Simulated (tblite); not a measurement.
# GFN1-xTB run of C2H6BClSi (SMILES ClBC1C[SiH2]1)

Wanted: a structure relaxation of C2H6BClSi. 

The results are computed with tblite 0.8.0.

10 further runs of the same task are left out: 10 set aside as unsound or not needed.

### Step 1. Starting point

C2H6BClSi: 11 atoms, total charge 0, spin state singlet. As SMILES, `ClBC1C[SiH2]1`. The coordinates come from a GFN2-xTB relaxation. This is one conformer, not always the lowest. The run starts from this shape.

Bond lengths: Cl1–B2 1.724 Å, B2–C3 1.514 Å, C3–C4 1.540 Å, C3–Si5 1.943 Å, C4–Si5 1.865 Å, B2–H6 1.175 Å, C3–H7 1.085 Å, C4–H8 1.082 Å, C4–H9 1.082 Å, Si5–H10 1.449 Å, Si5–H11 1.454 Å. Some angles: Cl1–B2–C3 119.7°, B2–C3–C4 123.0°, B2–C3–Si5 115.1°, C4–C3–Si5 63.5°, C3–C4–Si5 68.9°, C3–Si5–C4 47.6°, Cl1–B2–H6 117.2°, C3–B2–H6 123.1°, B2–C3–H7 117.2°, C4–C3–H7 113.8°.

### Step 2. A structure relaxation at GFN1-xTB

Input file xtb_job.py:

```python
import json
import numpy as np
from tblite.interface import Calculator
from tblite.interface import symbols_to_numbers
from scipy.optimize import minimize

geometry = """
Cl    -2.479000     0.541160    -0.266390
B     -1.198580     0.792500     0.860520
C      0.100510     0.030620     0.701080
C      0.239950    -1.207350    -0.203950
Si     1.007490     0.295870    -0.997130
H     -1.370350     1.598880     1.697100
H      0.786750     0.038630     1.540920
H     -0.693950    -1.584870    -0.598720
H      0.856580    -2.000230     0.197260
H      0.306730     1.005720    -2.048480
H      2.443860     0.489080    -0.882190
"""
lines = [l.split() for l in geometry.strip().splitlines()]
symbols = [l[0] for l in lines]
numbers = np.array(symbols_to_numbers(symbols))
positions = np.array([l[1:4] for l in lines], float) / 0.52917721

tb = Calculator("GFN1-xTB", numbers, positions, charge=0, uhf=0)
tb.set("verbosity", 0)
tb.set("accuracy", 0.01)
last, frames, energies, grads = [None], [], [], []

def fun(x):
    tb.update(x.reshape(-1, 3))
    last[0] = tb.singlepoint(last[0])
    return float(last[0].get('energy')), last[0].get('gradient').ravel()

def show(x):
    e, g = fun(x)
    frames.append(x.reshape(-1, 3).tolist())
    energies.append(e)
    grads.append(g.reshape(-1, 3).tolist())
    print(f"{len(energies) - 1:4d} {e:16.9f} {np.abs(g).max():12.3e} {np.linalg.norm(g):12.3e}")

print("step      energy/Eh       max grad     grad norm")
show(positions.ravel())
opt = minimize(fun, positions.ravel(), jac=True, method="BFGS", callback=show, options={"gtol": 3e-05, "maxiter": 500})
print("converged:", opt.success, "-", opt.message)
fun(opt.x)
res = last[0]
final = opt.x.reshape(-1, 3)
print("final geometry (angstrom)")
for s, p in zip(symbols, final * 0.529177210903):
    print(f"{s:<2} {p[0]:12.6f} {p[1]:12.6f} {p[2]:12.6f}")
print(f"total energy: {res.get('energy') * 627.5095:.8f} kcal/mol")
eps = np.atleast_2d(res.get("orbital-energies")) * 27.211386
occ = np.atleast_2d(res.get("orbital-occupations"))
filled = occ.sum(axis=0) if eps.shape[0] == 1 else occ[0]
homo = np.nonzero(filled > 0.5)[0].max()
print("  MO   occupation   energy/eV")
for i in range(max(0, homo - 4), min(eps.shape[1], homo + 5)):
    print(f"{i + 1:4d} {filled[i]:10.4f} {eps[0, i]:12.4f}")
mu = res.get("dipole") * 2.541746
print(f"Dipole moment: {np.linalg.norm(mu):.4f} D, components " + " ".join(f"{c:.4f}" for c in mu))
q = res.get("charges")
print("Charges:", " ".join(f"{s}{i + 1}={c:+.4f}" for i, (s, c) in enumerate(zip(symbols, q))))
out = {k: np.asarray(res.get(k)).tolist() for k in ("energy", "gradient", "charges", "dipole", "orbital-energies", "orbital-occupations")}
out.update(symbols=symbols, positions=(positions * 0.529177210903).tolist(), final=final.tolist(), frames=frames, step_energies=energies, grads=grads, success=bool(opt.success))
json.dump(out, open("results.json", "w"))
```

Run with:

```bash
$ python xtb_job.py
```

What it wrote:

```text
step      energy/Eh       max grad     grad norm
   0    -14.945557937    2.760e-02    5.532e-02
   1    -14.948001088    1.973e-02    3.511e-02
   2    -14.950169773    8.143e-03    1.813e-02
   3    -14.950626444    6.904e-03    1.395e-02
   4    -14.950895038    4.230e-03    8.481e-03
   5    -14.950985050    2.711e-03    5.965e-03
   6    -14.951046738    2.362e-03    5.684e-03
   7    -14.951104802    3.187e-03    6.155e-03
   8    -14.951176637    2.645e-03    5.950e-03
   9    -14.951230343    2.199e-03    4.654e-03
  10    -14.951262602    1.303e-03    3.943e-03
  11    -14.951290828    1.596e-03    4.182e-03
  12    -14.951328528    2.014e-03    4.725e-03
  13    -14.951368625    1.964e-03    4.550e-03
  14    -14.951399423    1.535e-03    3.640e-03
  15    -14.951420095    1.113e-03    3.203e-03
  16    -14.951439084    1.290e-03    3.426e-03
  17    -14.951462796    1.629e-03    3.676e-03
  18    -14.951486149    1.605e-03    3.297e-03
  19    -14.951502854    1.323e-03    2.835e-03
  20    -14.951517324    1.436e-03    3.069e-03
  21    -14.951540036    1.450e-03    4.071e-03
  22    -14.951575905    2.204e-03    5.250e-03
  23    -14.951627890    2.771e-03    5.785e-03
  24    -14.951672093    2.418e-03    4.624e-03
  25    -14.951701451    1.369e-03    3.069e-03
  26    -14.951716564    9.474e-04    2.937e-03
  27    -14.951734251    1.333e-03    3.410e-03
  28    -14.951761092    1.589e-03    3.912e-03
  29    -14.951790825    1.421e-03    3.718e-03
  30    -14.951812069    1.734e-03    2.953e-03
  31    -14.951825998    1.441e-03    2.371e-03
  32    -14.951835756    8.309e-04    2.191e-03
  33    -14.951844384    9.011e-04    2.300e-03
  34    -14.951856663    1.127e-03    2.750e-03
  35    -14.951875550    1.477e-03    3.518e-03
  36    -14.951902466    1.771e-03    4.166e-03
  37    -14.951932777    1.707e-03    4.052e-03
  38    -14.951957674    1.450e-03    3.288e-03
  39    -14.951974676    1.285e-03    2.789e-03
  40    -14.951988386    1.055e-03    2.730e-03
  41    -14.952002347    1.125e-03    2.759e-03
  42    -14.952015902    1.091e-03    2.628e-03
  43    -14.952027643    9.568e-04    2.457e-03
  44    -14.952038576    1.156e-03    2.491e-03
  45    -14.952050632    1.047e-03    2.672e-03
  46    -14.952064069    1.327e-03    2.696e-03
  47    -14.952076161    1.066e-03    2.355e-03
  48    -14.952084863    7.251e-04    1.990e-03
  49    -14.952091554    7.579e-04    1.908e-03
  50    -14.952097627    8.390e-04    1.880e-03
  51    -14.952103213    9.086e-04    1.946e-03
  52    -14.952108190    6.235e-04    1.580e-03
  53    -14.952112719    6.348e-04    1.411e-03
  54    -14.952116144    6.946e-04    1.468e-03
  55    -14.952120865    8.846e-04    1.489e-03
  56    -14.952124506    7.052e-04    1.216e-03
  57    -14.952126643    4.826e-04    8.791e-04
  58    -14.952127859    3.526e-04    8.133e-04
  59    -14.952129295    3.708e-04    9.673e-04
  60    -14.952131560    5.258e-04    1.239e-03
  61    -14.952134985    8.285e-04    1.424e-03
  62    -14.952138581    8.009e-04    1.238e-03
  63    -14.952140791    4.379e-04    8.445e-04
  64    -14.952141925    2.811e-04    7.047e-04
  65    -14.952142825    2.939e-04    7.502e-04
  66    -14.952144133    4.008e-04    8.252e-04
  67    -14.952145639    4.376e-04    7.638e-04
  68    -14.952146734    2.626e-04    5.478e-04
  69    -14.952147234    2.234e-04    4.217e-04
  70    -14.952147526    2.139e-04    4.040e-04
  71    -14.952147900    1.564e-04    4.104e-04
  72    -14.952148370    1.438e-04    3.759e-04
  73    -14.952148715    8.663e-05    2.532e-04
  74    -14.952148839    6.458e-05    1.561e-04
  75    -14.952148877    6.742e-05    1.397e-04
  76    -14.952148918    6.820e-05    1.511e-04
  77    -14.952148989    7.405e-05    1.811e-04
  78    -14.952149114    1.020e-04    2.226e-04
  79    -14.952149321    1.258e-04    2.643e-04
  80    -14.952149609    1.274e-04    2.703e-04
  81    -14.952149752    8.461e-05    1.890e-04
  82    -14.952149816    3.080e-05    9.564e-05
  83    -14.952149833    2.544e-05    7.563e-05
converged: True - Optimization terminated successfully.
final geometry (angstrom)
Cl    -2.241818     0.689411    -0.543344
B     -1.157821     0.786852     0.871389
C      0.161513     0.066962     0.753482
C      0.255052    -1.224664    -0.228828
Si     0.906111     0.321060    -0.988061
H     -1.473254     1.504733     1.758676
H      0.775458    -0.011478     1.649174
H     -0.720693    -1.673295    -0.413780
H      0.914846    -1.983241     0.195829
H      0.235687     1.069142    -2.014306
H      2.344909     0.454528    -1.040212
total energy: -9382.61606567 kcal/mol
  MO   occupation   energy/eV
  10     2.0000     -12.9856
  11     2.0000     -12.7926
  12     2.0000     -12.2069
  13     2.0000     -11.9785
  14     2.0000     -11.0445
  15     0.0000      -6.8812
  16     0.0000      -5.9993
  17     0.0000      -4.7109
  18     0.0000      -4.5103
Dipole moment: 2.3803 D, components 2.3779 -0.1057 -0.0192
Charges: Cl1=-0.2062 B2=+0.2606 C3=-0.1773 C4=-0.1326 Si5=+0.2810 H6=-0.0841 H7=+0.0447 H8=+0.0495 H9=+0.0476 H10=-0.0345 H11=-0.0487
```

Run time: 3.3 s. Hardware: 1 thread of Intel Xeon at 2.50GHz (Skylake/Cascade Lake), shared host.

The path in brief:

```tsv
step	energy from the first frame kept (eV)	largest force (eV/Å)
0	0.0000	1.5856
4	-0.1452	0.2409
8	-0.1529	0.1777
12	-0.1570	0.1496
16	-0.1600	0.0876
20	-0.1622	0.0793
24	-0.1664	0.1380
28	-0.1688	0.0902
32	-0.1708	0.0567
36	-0.1726	0.0980
40	-0.1750	0.0693
44	-0.1763	0.0658
48	-0.1776	0.0559
52	-0.1782	0.0362
56	-0.1787	0.0366
60	-0.1789	0.0331
64	-0.1792	0.0150
68	-0.1793	0.0165
72	-0.1793	0.0106
76	-0.1793	0.0043
80	-0.1794	0.0070
83	-0.1794	0.0016
```

After the run. Bond lengths: Cl1–B2 1.785 Å, B2–C3 1.508 Å, C3–C4 1.625 Å, C3–Si5 1.911 Å, C4–Si5 1.841 Å, B2–H6 1.184 Å, C3–H7 1.089 Å, C4–H8 1.090 Å, C4–H9 1.091 Å, Si5–H10 1.436 Å, Si5–H11 1.446 Å. Some angles: Cl1–B2–C3 116.3°, B2–C3–C4 118.5°, B2–C3–Si5 110.4°, C4–C3–Si5 62.1°, C3–C4–Si5 66.6°, C3–Si5–C4 51.3°, Cl1–B2–H6 117.7°, C3–B2–H6 125.5°, B2–C3–H7 117.6°, C4–C3–H7 114.0°.

### Step 3. Summary of results

Level: GFN1-xTB.

| quantity | value |
| --- | --- |
| total energy at the end | -14.95215 Eh |
| dipole moment | 2.38 D |
| HOMO energy | -11.04 eV |
| LUMO energy | -6.88 eV |
| HOMO–LUMO gap | 4.16 eV |

**Reading.** At the final geometry: Bond lengths: Cl1–B2 1.785 Å, B2–C3 1.508 Å, C3–C4 1.625 Å, C3–Si5 1.911 Å, C4–Si5 1.841 Å, B2–H6 1.184 Å, C3–H7 1.089 Å, C4–H8 1.090 Å, C4–H9 1.091 Å, Si5–H10 1.436 Å, Si5–H11 1.446 Å. Some angles: Cl1–B2–C3 116.3°, B2–C3–C4 118.5°, B2–C3–Si5 110.4°, C4–C3–Si5 62.1°, C3–C4–Si5 66.6°, C3–Si5–C4 51.3°, Cl1–B2–H6 117.7°, C3–B2–H6 125.5°, B2–C3–H7 117.6°, C4–C3–H7 114.0°. The optimisation took 83 steps and changed the energy by -0.179 eV.
